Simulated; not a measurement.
# N₂ on a two-dimensional sheet of WS₂ of the 1T type: a line through a two-coordinate scan

One line of a two-coordinate grid on N₂ on a two-dimensional sheet of WS₂ of the 1T type (12 atoms of substrate and one adsorbate in a 2 × 2 cell): height of the N2 axis above the plane of S5 is varied, at distance N13-N14 = 1.531 Å.

Method: DFT PBE+D3(BJ), scalar-relativistic, plane waves, PAW.

10 further runs of the same task are left out: 10 set aside as unsound or not needed. Runs told in other sessions of the task aren't counted.

## 1. The starting structure

The structure is monoclinic, space group Cm (No. 8). Conventional cell: a = 10.977 Å, b = 6.337 Å, c = 21.186 Å, α = 90.00°, β = 90.00°, γ = 90.00°. W (site symmetry m) has 6 S at 2.43 Å in its first shell of neighbours. W (site symmetry 1) is surrounded by 6 S at 2.43 Å. S (site symmetry m) has 3 W at 2.43 Å in its first shell of neighbours. S (site symmetry 1) is surrounded by 1 N at 1.39 Å and 3 W at 2.43 Å. S (site symmetry 1) is surrounded by 3 W at 2.43 Å. Only part of the 10 independent sites is listed.

Structure file:

```xyz
14
Lattice="6.3374 0.0000 0.0000 -3.1687 5.4883 0.0000 0.0000 0.0000 21.1857" Properties=species:S:1:pos:R:3 pbc="T T T"
W     0.0000    0.0000    5.5929
W    -1.5843    2.7442    5.5929
W     3.1687    0.0000    5.5929
W     1.5843    2.7442    5.5929
S     0.0000    1.8294    7.1857
S    -1.5843    4.5736    7.1857
S     3.1687    1.8294    7.1857
S     1.5843    4.5736    7.1857
S     1.5843    0.9147    4.0000
S     0.0000    3.6589    4.0000
S     4.7530    0.9147    4.0000
S     3.1687    3.6589    4.0000
N     2.4032    4.5736    8.3057
N     3.9342    4.5736    8.3057
```

This is the geometry of the first run shown, built on a cell relaxed beforehand with the same method.

## 2. Plan of the line

Atoms count from 1 in the order of the input.

N2 lies flat over one site of a rigid substrate while its bond length and height are varied.

The axes are (1) distance N13-N14: 8 values from 1.000 to 3.000 Å; (2) height of the N2 axis above the plane of S5: 8 values from 0.80 to 3.60 Å.

Nothing else is relaxed. Points are written as (first, second).

## 3. Point (1.531 Å, 1.12 Å)

The cell repeats along c, and a dipole correction in the vacuum removes the field between the copies.

The input, input.yaml:

```yaml
crystal:
  lattice:
    - [6.3373524316, 1.0e-10, 0.0]
    - [-3.1686762158, 5.4883081985, 0.0]
    - [0.0, 0.0, 21.1857338717]
  atoms:
    - { symbol: W, position: [0.0, 0.0, 0.2639921265] }
    - { symbol: W, position: [0.0, 0.5, 0.2639921265] }
    - { symbol: W, position: [0.5, 0.0, 0.2639921265] }
    - { symbol: W, position: [0.5, 0.5, 0.2639921265] }
    - { symbol: S, position: [0.1666666667, 0.3333333333, 0.3391779541] }
    - { symbol: S, position: [0.1666666667, 0.8333333333, 0.3391779541] }
    - { symbol: S, position: [0.6666666667, 0.3333333333, 0.3391779541] }
    - { symbol: S, position: [0.6666666667, 0.8333333333, 0.3391779541] }
    - { symbol: S, position: [0.3333333333, 0.1666666667, 0.1888062988] }
    - { symbol: S, position: [0.3333333333, 0.6666666667, 0.1888062988] }
    - { symbol: S, position: [0.8333333333, 0.1666666667, 0.1888062988] }
    - { symbol: S, position: [0.8333333333, 0.6666666667, 0.1888062988] }
    - { symbol: "N", position: [0.7958748994, 0.8333333333, 0.3920437178] }
    - { symbol: "N", position: [1.0374584339, 0.8333333333, 0.3920437178] }
basis:
  ecutwfc: 420
kpoints:
  mp_grid: { grid: [6, 6, 1] }
hamiltonian:
  xc: pbe
  pseudopotentials: { kind: paw, paw: { folder: soft_1 } }
  dispersion: d3bj
scf:
  occupations: { method: gaussian, width: 0.1 }
output:
  forces: true
  eigenvalues: true
efield:
  axis: 3
  dipole_correction: true
  ramp_width: 0.04
```

Launch:

```sh
dft run input.yaml --threads 2 --pin off --max-ram 6144MiB --backend cpu --events-out ev --progress --plain --runs-dir out
```

The program printed (excerpt; [...] marks lines left out):

```text
Warning: RAYON_NUM_THREADS=2 ignored (pool sized by the plan → 2); use --threads N
[...]
Pseudopotentials: kind: paw
Pseudopotential: W, paw, valence charge 14, recommended cutoff 420 eV (normal), <dir>
Pseudopotential: S, paw, valence charge 6, recommended cutoff 420 eV (normal), <dir>
Pseudopotential: N, paw, valence charge 5, recommended cutoff 420 eV (normal), <dir>
Functional definition: PBE
[...]
Crystal: 14 atoms, lattice volume = 736.868 Å³
Basis set: ecut = 420 eV, 14351 PW (Γ), exchange–correlation on 90×90×288 points (8 copies of the dense FFT grid, shifted against one another)
Bands: 71, of which v1, the nominal top of the filled ones, is band 57 counted from 1 (56 counted from 0)
Symmetry: 2 space group operations
Space group: Cm (ITA 8), of the structure as read, at distance tolerance 9.0e-5 Å
k-points: 13 of 36 (time reversal used)
[...]
SCF iter   1: F=—  HF=-49534.095699 eV  |F-HF|=—  |Δ(HF+E_count)|=         —  Δρ=4.71e-2  dr2=2.20e1  ethr=3.10e-3  p=-0.000 e·Å  D=-3.49e-8 V/Å  ΔV_dip=0.00 eV  dr2_dipole=1.03e0  V_vac-E_F(+/−)=6.26/6.26 eV  ⟨swp⟩=9.9  Hψ=5379  notcnv=0  defer=2
[...]
SCF iter  10: F=-49529.646194 eV  HF=-49529.646194 eV  |F-HF|=1.41e-7  |Δ(HF+E_count)|=   7.70e-7  Δρ=2.15e-6  dr2=3.98e-8  ethr=8.77e-11  p=-0.194 e·Å  D=-4.76e-2 V/Å  ΔV_dip=1.01 eV  dr2_dipole=3.48e-9  V_vac-E_F(+/−)=5.99/4.98 eV  ⟨swp⟩=19.3  Hψ=5485  notcnv=0
[...]
SCF converged after 10 iterations
Free energy (F): -49529.646194 eV
[...]
E sigma→0 (E₀):  -49529.637654 eV
Entropy (-TS):   -0.017080 eV (-1.220 meV/atom)
Fermi energy:    -0.229028 eV
Dipole field:    D = -0.047592 V/Å  (p = -0.193805 e·Å, saw-weighted, corrected)
Work function:   Φ+ = 5.9862 eV   Φ− = 4.9780 eV
Levels:          The Fermi level and band energies are counted from a zero that moves with the ramp; work functions are not
[...]
--- Forces (eV/Å), atoms counted from 1 ---
  atom   1  W     -0.00000000     0.79245329    -3.54835429
  atom   2  W      0.50841144     0.14012663    -0.69176881
  atom   3  W      0.00000000    -0.30142161    -0.69348916
  atom   4  W     -0.50841144     0.14012663    -0.69176881
  atom   5  S      0.00000000    -0.03242638     0.30826755
  atom   6  S      5.12216378    -0.27369799    -9.46389417
  atom   7  S     -0.00000000     0.35773467    -0.10753226
  atom   8  S     -5.12216378    -0.27369799    -9.46389417
[...]
--- Band table (eV; the first three rows and the last of 13) ---
[...]
```

Run time: 17 s. Hardware: 2 threads of Intel Xeon 6975P-C (Granite Rapids), shared host; peak memory 1.3 GiB.

This gives work function 5.99 eV (top face), 4.98 eV (bottom face); dipole along +c -0.194 e·Å per cell.

## 4. Point (1.531 Å, 1.44 Å)

Changes to input.yaml since step 3:

```diff
@@ -18,4 +18,4 @@
     - { symbol: S, position: [0.8333333333, 0.6666666667, 0.1888062988] }
-    - { symbol: "N", position: [0.7958748994, 0.8333333333, 0.3920437178] }
-    - { symbol: "N", position: [1.0374584339, 0.8333333333, 0.3920437178] }
+    - { symbol: "N", position: [0.7958748994, 0.8333333333, 0.4071482217] }
+    - { symbol: "N", position: [1.0374584339, 0.8333333333, 0.4071482217] }
 basis:
```

Launch:

```sh
dft run input.yaml --threads 2 --pin off --max-ram 6144MiB --backend cpu --events-out ev --progress --plain --runs-dir out
```

The program printed (excerpt; [...] marks lines left out):

```text
[...]
SCF converged after 10 iterations
Free energy (F): -49532.859454 eV
[...]
E sigma→0 (E₀):  -49532.843949 eV
Entropy (-TS):   -0.031010 eV (-2.215 meV/atom)
Fermi energy:    -0.299072 eV
Dipole field:    D = -0.057752 V/Å  (p = -0.235177 e·Å, saw-weighted, corrected)
Work function:   Φ+ = 6.2062 eV   Φ− = 4.9826 eV
Levels:          The Fermi level and band energies are counted from a zero that moves with the ramp; work functions are not
[...]
--- Forces (eV/Å), atoms counted from 1 ---
  atom   1  W     -0.00000000     0.23728795    -1.42866649
  atom   2  W      0.39551039     0.03093365    -0.29921459
  atom   3  W      0.00000000    -0.36029963    -0.59193903
  atom   4  W     -0.39551039     0.03093365    -0.29921459
  atom   5  S     -0.00000000     0.04040557     0.22515266
  atom   6  S     -1.58471960     0.07099161     0.16467693
  atom   7  S     -0.00000000     0.25522258    -0.18455741
  atom   8  S      1.58471960     0.07099161     0.16467693
[...]
--- Band table (eV; the first three rows and the last of 13) ---
[...]
```

It took 17 s on 2 threads of Intel Xeon 6975P-C (Granite Rapids), shared host; peak memory 1.3 GiB.

From the log: work function 6.21 eV (top face), 4.98 eV (bottom face); dipole along +c -0.235 e·Å per cell.

## 5. Variant: xc_grid 4, n_extra_bands 32, ecutwfc left out

Changes to input.yaml since step 4:

```diff
@@ -21,3 +21,3 @@
 basis:
-  ecutwfc: 420
+  xc_grid: 4
 kpoints:
@@ -30,2 +30,3 @@
   occupations: { method: gaussian, width: 0.1 }
+  n_extra_bands: 32
 output:
```

Launch:

```sh
dft run input.yaml --threads 2 --pin off --max-ram 6144MiB --backend cpu --events-out ev --progress --plain --runs-dir out
```

The program printed (excerpt; [...] marks lines left out):

```text
Warning: RAYON_NUM_THREADS=2 ignored (pool sized by the plan → 2); use --threads N
scf.n_extra_bands = 32 over 57 filled bands (N_el = 114.0): the run solves 89 bands
[...]
[... 5 set-up lines as earlier in the session ...]
[...]
Crystal: 14 atoms, lattice volume = 736.868 Å³
Basis set: ecut = 420 eV, 14351 PW (Γ), exchange–correlation on 180×180×576 points (64 copies of the dense FFT grid, shifted against one another)
Bands: 89, of which v1, the nominal top of the filled ones, is band 57 counted from 1 (56 counted from 0)
[... 2 set-up lines as earlier in the session ...]
[...]
SCF converged after 10 iterations
Free energy (F): -49532.859466 eV
[...]
E sigma→0 (E₀):  -49532.843961 eV
Entropy (-TS):   -0.031010 eV (-2.215 meV/atom)
Fermi energy:    -0.299067 eV
Dipole field:    D = -0.057753 V/Å  (p = -0.235180 e·Å, saw-weighted, corrected)
Work function:   Φ+ = 6.2062 eV   Φ− = 4.9826 eV
Levels:          The Fermi level and band energies are counted from a zero that moves with the ramp; work functions are not
[...]
--- Forces (eV/Å), atoms counted from 1 ---
  atom   1  W     -0.00000000     0.23729015    -1.42866361
  atom   2  W      0.39551436     0.03093917    -0.29920799
  atom   3  W      0.00000000    -0.36030413    -0.59193123
  atom   4  W     -0.39551436     0.03093917    -0.29920799
  atom   5  S     -0.00000000     0.04040500     0.22515170
  atom   6  S     -1.58471894     0.07098856     0.16467250
  atom   7  S     -0.00000000     0.25522276    -0.18456170
  atom   8  S      1.58471894     0.07098856     0.16467250
[...]
--- Band table (eV; the first three rows and the last of 13) ---
[...]
```

Run time: 22 s. Hardware: 2 threads of Intel Xeon 6975P-C (Granite Rapids), shared host; peak memory 2 GiB.

```csv
run,ending,energy change,gap (eV),force (eV/Å),cycles,time
step 4,converged,0,0.00,4.30,10,17 s
variant,converged,0.0 meV/atom,0.00,4.30,10,22 s
```

Changing the numerical grids and band count hardly moves the energy: 0.0 meV/atom.

## 6. The run at (1.531 Å, 1.76 Å)

Changes to input.yaml since step 4:

```diff
@@ -18,4 +18,4 @@
     - { symbol: S, position: [0.8333333333, 0.6666666667, 0.1888062988] }
-    - { symbol: "N", position: [0.7958748994, 0.8333333333, 0.4071482217] }
-    - { symbol: "N", position: [1.0374584339, 0.8333333333, 0.4071482217] }
+    - { symbol: "N", position: [0.7958748994, 0.8333333333, 0.4222527256] }
+    - { symbol: "N", position: [1.0374584339, 0.8333333333, 0.4222527256] }
 basis:
```

Launch:

```sh
dft run input.yaml --threads 2 --pin off --max-ram 6144MiB --backend cpu --events-out ev --progress --plain --runs-dir out
```

The program printed (excerpt; [...] marks lines left out):

```text
[...]
SCF converged after 10 iterations
Free energy (F): -49532.774420 eV
[...]
E sigma→0 (E₀):  -49532.760329 eV
Entropy (-TS):   -0.028183 eV (-2.013 meV/atom)
Fermi energy:    -0.220843 eV
Dipole field:    D = -0.046619 V/Å  (p = -0.189842 e·Å, saw-weighted, corrected)
Work function:   Φ+ = 5.9921 eV   Φ− = 5.0044 eV
Levels:          The Fermi level and band energies are counted from a zero that moves with the ramp; work functions are not
[...]
--- Forces (eV/Å), atoms counted from 1 ---
  atom   1  W      0.00000000    -0.26096771     0.06184389
  atom   2  W      0.18041847     0.19088637     0.10245932
  atom   3  W      0.00000000    -0.45086094    -0.27630853
  atom   4  W     -0.18041847     0.19088637     0.10245932
  atom   5  S     -0.00000000     0.08603854     0.09007613
  atom   6  S     -1.19149294     0.09849834     0.51377266
  atom   7  S     -0.00000000     0.05337831    -0.23016812
  atom   8  S      1.19149294     0.09849834     0.51377266
[...]
--- Band table (eV; the first three rows and the last of 13) ---
[...]
```

Wall time 16 s (2 threads of Intel Xeon 6975P-C (Granite Rapids), shared host); peak memory 1.3 GiB.

Read from this run: work function 5.99 eV (top face), 5.00 eV (bottom face); dipole along +c -0.190 e·Å per cell.

[end of part 1 of 2]
